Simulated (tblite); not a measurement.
# C2HCl2Si (SMILES [C]#C[SiH](Cl)Cl): GFN1-xTB

Aim: the electronic atomisation energy of C2HCl2Si at GFN1-xTB, from 5 runs. 

The calculation is run with tblite 0.8.0.

## (1) The system as given

C2HCl2Si: 6 atoms, total charge 0, spin state doublet. SMILES: `[C]#C[SiH](Cl)Cl`. The shape was relaxed beforehand at GFN1-xTB.

Bond lengths: C1–C2 1.210 Å, C2–Si3 1.854 Å, Si3–Cl4 2.009 Å, Si3–Cl5 2.009 Å, Si3–H6 1.445 Å. Angles: C1–C2–Si3 179.8°, C2–Si3–Cl4 108.8°, C2–Si3–Cl5 108.8°, Cl4–Si3–Cl5 112.4°, C2–Si3–H6 107.5°, Cl4–Si3–H6 109.7°, Cl5–Si3–H6 109.7°.

## (2) Vibrational wavenumbers at GFN1-xTB

start.xyz reads:

```xyz
6

C      1.590094    -1.788870     0.830042
C      0.828855    -0.920070     0.469277
Si    -0.337120     0.408280    -0.090512
Cl    -2.008446    -0.454456    -0.797443
Cl     0.584934     1.536692    -1.473949
H     -0.658327     1.218424     1.062584
```

run.py reads:

```python
"""GFN1-xTB harmonic vibrations"""
import json
import numpy as np
from tblite.interface import Calculator
from tblite.interface import symbols_to_numbers
from ase.data import atomic_masses

symbols = list(map(str, np.loadtxt("start.xyz", skiprows=2, usecols=0, dtype=str, ndmin=1)))
numbers = np.array(symbols_to_numbers(symbols))
positions = np.loadtxt("start.xyz", skiprows=2, usecols=(1, 2, 3), ndmin=2) / 0.529177210903

xtb = Calculator("GFN1-xTB", numbers, positions, charge=0, uhf=1)
xtb.set("verbosity", 0)
xtb.set("accuracy", 0.01)
xtb.add("spin-polarization", 1.0)
res = xtb.singlepoint()
h = 0.005  # bohr
n = positions.size
H, D = np.zeros((n, n)), np.zeros((n, 3))
for a in range(n):
    g, d = [], []
    for sign in (1, -1):
        x = positions.ravel().copy()
        x[a] += sign * h
        xtb.update(x.reshape(-1, 3))
        y = xtb.singlepoint()
        g.append(y.get('gradient').ravel())
        d.append(y.get('dipole'))
    H[a], D[a] = (g[0] - g[1]) / (2 * h), (d[0] - d[1]) / (2 * h)
mass = np.repeat(atomic_masses[numbers], 3)
H = (H + H.T) / 2 / np.sqrt(np.outer(mass, mass))
# project out translations and rotations
com = positions - atomic_masses[numbers] @ positions / atomic_masses[numbers].sum()
T = [np.tile(v, len(numbers)) for v in np.eye(3)] + [np.cross(com, v).ravel() for v in np.eye(3)]
U, sv, _ = np.linalg.svd((np.array(T) * np.sqrt(mass)).T)
Q = U[:, (sv > 1e-3 * sv.max()).sum():]
w, V = np.linalg.eigh(Q.T @ H @ Q)
freq = np.sign(w) * np.sqrt(np.abs(w)) * 5140.487
inten = (((Q @ V).T / np.sqrt(mass)) @ D) ** 2
inten = inten.sum(axis=1) * 974.88
print(f"E = {res.get('energy'):.8f} Eh, max gradient {np.abs(res.get('gradient')).max():.2e} Eh/bohr")
print("mode   frequency/cm^-1   IR/(km/mol)")
for i, (v, s) in enumerate(zip(freq, inten), 1):
    print(f"{i:4d} {v:14.2f} {s:14.3f}")
zpe = freq[freq > 0].sum() / 2 / 219474.63
print(f"imaginary modes: {(freq < -10).sum()}, zero-point energy {zpe:.6f} Eh = {zpe * 27.211386:.4f} eV")
out = {k: np.asarray(res.get(k)).tolist() for k in ("energy", "gradient", "charges", "dipole", "orbital-energies", "orbital-occupations")}
out.update(symbols=symbols, positions=(positions * 0.529177210903).tolist(), frequencies=freq.tolist(), intensities=inten.tolist(), zpe=zpe)
json.dump(out, open("results.json", "w"))
```

Started as:

```console
$ python run.py
```

Output:

```text
E = -15.10795833 Eh, max gradient 1.21e-05 Eh/bohr
mode   frequency/cm^-1   IR/(km/mol)
   1          98.31          1.126
   2         133.78          5.292
   3         177.37         11.899
   4         288.75         11.244
   5         295.54         42.112
   6         525.90         58.003
   7         639.80        294.781
   8         649.92        136.485
   9         719.39        307.294
  10         730.18        219.874
  11        2187.90         99.665
  12        2230.20        193.916
imaginary modes: 0, zero-point energy 0.019768 Eh = 0.5379 eV
```

Wall time 1.1 s (1 thread of Intel Xeon at 2.70GHz, shared host).

## (3) The C atom: a single-point energy at GFN1-xTB

xtb_job.py reads:

```python
import json
import numpy as np
from ase import Atoms
from tblite.ase import TBLite
from ase.units import Hartree
from ase.units import Debye

molecule = Atoms(
    symbols=["C"],
    positions=[
        [0.000000, 0.000000, 0.000000],
    ],
)
start = molecule.get_positions()

molecule.calc = TBLite(
    method="GFN1-xTB",
    charge=0,
    multiplicity=3,
    accuracy=0.1,
    spin_polarization=1.0,
    verbosity=0,
)
print(f"Energy: {molecule.get_potential_energy() / Hartree:.6f} Eh")
print(f"Dipole: {np.linalg.norm(molecule.get_dipole_moment()) / Debye:.4f} D")
print("Charges:", np.round(molecule.get_charges(), 4))
json.dump(dict(energy=molecule.get_potential_energy(), forces=molecule.get_forces().tolist(), dipole=molecule.get_dipole_moment().tolist(), charges=molecule.get_charges().tolist(),
               symbols=molecule.get_chemical_symbols(), start=start.tolist(), final=molecule.positions.tolist()), open("results.json", "w"))
```

Run the same way, it converges to -1.78467 Eh (log not shown).

## (4) The Cl atom: a single-point energy at GFN1-xTB

geom.xyz reads:

```xyz
1

Cl     0.000000     0.000000     0.000000
```

job.py reads:

```python
"""GFN1-xTB single point"""
import json
import numpy as np
from tblite.interface import Calculator
from tblite.interface import symbols_to_numbers

symbols = list(map(str, np.loadtxt("geom.xyz", skiprows=2, usecols=0, dtype=str, ndmin=1)))
numbers = np.array(symbols_to_numbers(symbols))
positions = np.loadtxt("geom.xyz", skiprows=2, usecols=(1, 2, 3), ndmin=2) / 0.52917721

tb = Calculator("GFN1-xTB", numbers, positions, charge=0, uhf=1)
tb.set("accuracy", 0.1)
tb.add("spin-polarization", 1.0)
wfn = tb.singlepoint()

print(f"Energy: {wfn.get('energy') * 27.211386:.8f} eV")
eps = np.atleast_2d(wfn.get("orbital-energies")) * 27.211386
occ = np.atleast_2d(wfn.get("orbital-occupations"))
filled = occ.sum(axis=0) if eps.shape[0] == 1 else occ[0]
homo = np.nonzero(filled > 0.5)[0].max()
print(f"HOMO {eps[0, homo]:.4f} eV")
if homo + 1 < eps.shape[1]:
    print(f"LUMO {eps[0, homo + 1]:.4f} eV, gap {eps[0, homo + 1] - eps[0, homo]:.4f} eV")
mu = wfn.get("dipole") * 2.541746
print(f"|mu|: {np.linalg.norm(mu):.4f} D, components " + " ".join(f"{c:.4f}" for c in mu))
q = wfn.get("charges")
print("Charges:", " ".join(f"{s}{i + 1}={c:+.4f}" for i, (s, c) in enumerate(zip(symbols, q))))
out = {k: np.asarray(wfn.get(k)).tolist() for k in ("energy", "gradient", "charges", "dipole", "orbital-energies", "orbital-occupations")}
out.update(symbols=symbols, positions=(positions * 0.529177210903).tolist())
json.dump(out, open("results.json", "w"))
```

Run the same way, it converges to -4.17438 Eh (log not shown).

## (5) The H atom: the energy at GFN1-xTB

run.py reads:

```python
"""GFN1-xTB single point with ASE"""
import json
import numpy as np
from ase import Atom, Atoms
from tblite.ase import TBLite
from ase.units import kJ, mol as mol_
from ase.units import Debye

atoms = Atoms([
    Atom("H", (0.000000, 0.000000, 0.000000)),
])
start = atoms.get_positions()

atoms.calc = TBLite(
    method="GFN1-xTB",
    charge=0,
    multiplicity=2,
    accuracy=0.1,
    spin_polarization=1.0,
)
print(f"Potential energy: {atoms.get_potential_energy() / (kJ / mol_):.6f} kJ/mol")
print(f"Dipole: {np.linalg.norm(atoms.get_dipole_moment()) / Debye:.4f} D")
for a, q in zip(atoms, atoms.get_charges()):
    print(f"{a.symbol}{a.index + 1} {q:+.4f}")
json.dump(dict(energy=atoms.get_potential_energy(), forces=atoms.get_forces().tolist(), dipole=atoms.get_dipole_moment().tolist(), charges=atoms.get_charges().tolist(),
               symbols=atoms.get_chemical_symbols(), start=start.tolist(), final=atoms.positions.tolist()), open("results.json", "w"))
```

Run the same way, it converges to -0.43724 Eh (log not shown).

## (6) The Si atom: the energy at GFN1-xTB

run.py reads:

```python
import json
import numpy as np
from tblite.interface import Calculator
from tblite.interface import symbols_to_numbers

geometry = """
Si     0.000000     0.000000     0.000000
"""
lines = [l.split() for l in geometry.strip().splitlines()]
symbols = [l[0] for l in lines]
numbers = np.array(symbols_to_numbers(symbols))
positions = np.array([l[1:4] for l in lines], float) / 0.52917721

calc = Calculator("GFN1-xTB", numbers, positions, charge=0, uhf=2)
calc.set("accuracy", 0.1)
calc.add("spin-polarization", 1.0)
wfn = calc.singlepoint()

print(f"Energy: {wfn.get('energy') * 627.5095:.8f} kcal/mol")
eps = np.atleast_2d(wfn.get("orbital-energies")) * 27.211386
occ = np.atleast_2d(wfn.get("orbital-occupations"))
filled = occ.sum(axis=0) if eps.shape[0] == 1 else occ[0]
homo = np.nonzero(filled > 0.5)[0].max()
print("  MO   occupation   energy/eV")
for i in range(max(0, homo - 4), min(eps.shape[1], homo + 5)):
    print(f"{i + 1:4d} {filled[i]:10.4f} {eps[0, i]:12.4f}")
mu = wfn.get("dipole") * 2.541746
print(f"dipole: {np.linalg.norm(mu):.4f} D, components " + " ".join(f"{c:.4f}" for c in mu))
q = wfn.get("charges")
print("Charges:", " ".join(f"{s}{i + 1}={c:+.4f}" for i, (s, c) in enumerate(zip(symbols, q))))
out = {k: np.asarray(wfn.get(k)).tolist() for k in ("energy", "gradient", "charges", "dipole", "orbital-energies", "orbital-occupations")}
out.update(symbols=symbols, positions=(positions * 0.529177210903).tolist())
json.dump(out, open("results.json", "w"))
```

Run the same way, it converges to -1.65220 Eh (log not shown).

## (7) What came out

At GFN1-xTB:

| quantity | value |
| --- | --- |
| molecule: total energy | -15.10796 Eh |
| molecule: dipole moment | 0.84 D |
| molecule: HOMO energy (α spin) | -11.57 eV |
| molecule: LUMO energy (α spin) | -6.81 eV |
| molecule: largest force on an atom | 0.001 eV/Å |
| molecule: lowest harmonic wavenumber | 98 cm⁻¹ |
| molecule: highest harmonic wavenumber | 2230 cm⁻¹ |
| molecule: zero-point energy | 51.9 kJ/mol |
| C atom: total energy | -1.78467 Eh |
| C atom: dipole moment | 0.00 D |
| C atom: largest force on an atom | 0.000 eV/Å |
| Cl atom: total energy | -4.17438 Eh |
| Cl atom: dipole moment | 0.00 D |
| Cl atom: HOMO energy (α spin) | -13.32 eV |
| Cl atom: LUMO energy (α spin) | -1.53 eV |
| Cl atom: largest force on an atom | 0.000 eV/Å |
| H atom: total energy | -0.43724 Eh |
| H atom: dipole moment | 0.00 D |
| H atom: largest force on an atom | 0.000 eV/Å |
| Si atom: total energy | -1.65220 Eh |
| Si atom: dipole moment | 0.00 D |
| Si atom: HOMO energy (α spin) | -8.34 eV |
| Si atom: LUMO energy (α spin) | -3.14 eV |
| Si atom: largest force on an atom | 0.000 eV/Å |
| electronic atomisation energy | 29.944 eV |

In words: Taking the molecule apart into free atoms costs 29.94 eV (2889 kJ/mol), before zero-point energy and without spin-orbit coupling. Tight-binding and semi-empirical models aren't fitted to free atoms, so this value can be far from the true one. All 12 modes are real, so the shape is a minimum at this level.
